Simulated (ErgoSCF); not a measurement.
**GeH2 (SMILES [GeH2]): an attempt with ErgoSCF**

Wanted: a single-point energy of GeH2.

The results are computed with ErgoSCF 3.8.

## (1) The structure to begin with

GeH2: 3 atoms, total charge 0, spin state singlet. SMILES: `[GeH2]`. The shape is that of a PBE0-D4/def2-TZVP optimisation.

Bond lengths: Ge1–H2 1.595 Å, Ge1–H3 1.594 Å. Angles: H2–Ge1–H3 90.6°.

## (2) The run

The input, job.ego:

```
set_nthreads("env")
molecule_inline
Ge  -1.07733286   0.76552805  -0.49832078
H    1.47965556   1.40520035   0.96187060
H   -0.40232269  -2.17072840  -0.46354982
EOF
scf.maxiter = 1
scf.max_number_of_iterations = 73
XC.type = "GC2"
scf.force_unrestricted = 1
tmpdir = "."
basis = "def2-SVP"
scf.starting_guess_disturbance = 0.05
charge = 0
scf.output_mulliken_pop = 1
run "BPW91"
```

The run is started by

```console
ergo job.ego
```

The program printed:

```text
INMA ERGO version 3.8
INMA reading input from file job.ego
INMA Ge (charge=32.0) -1.077333 0.765528 -0.498321
INMA H (charge=1.0) 1.479656 1.405200 0.961871
INMA H (charge=1.0) -0.402323 -2.170728 -0.463550
ERMA Variable maxiter not found.
```

Standard output:

```text
Inline main molecule with 3 atoms.
line 7: Unknown variable at 'maxiter'
line 7: Aborted.
```

Wall time 0.02 s (1 thread of Arm Neoverse V1, shared host).

## (3) Diagnosis

The program refused the input.

The telling line is `line 7: Unknown variable at 'maxiter'`. What is wrong: the input text is malformed or holds a word that the program doesn't know (`scf.maxiter`).
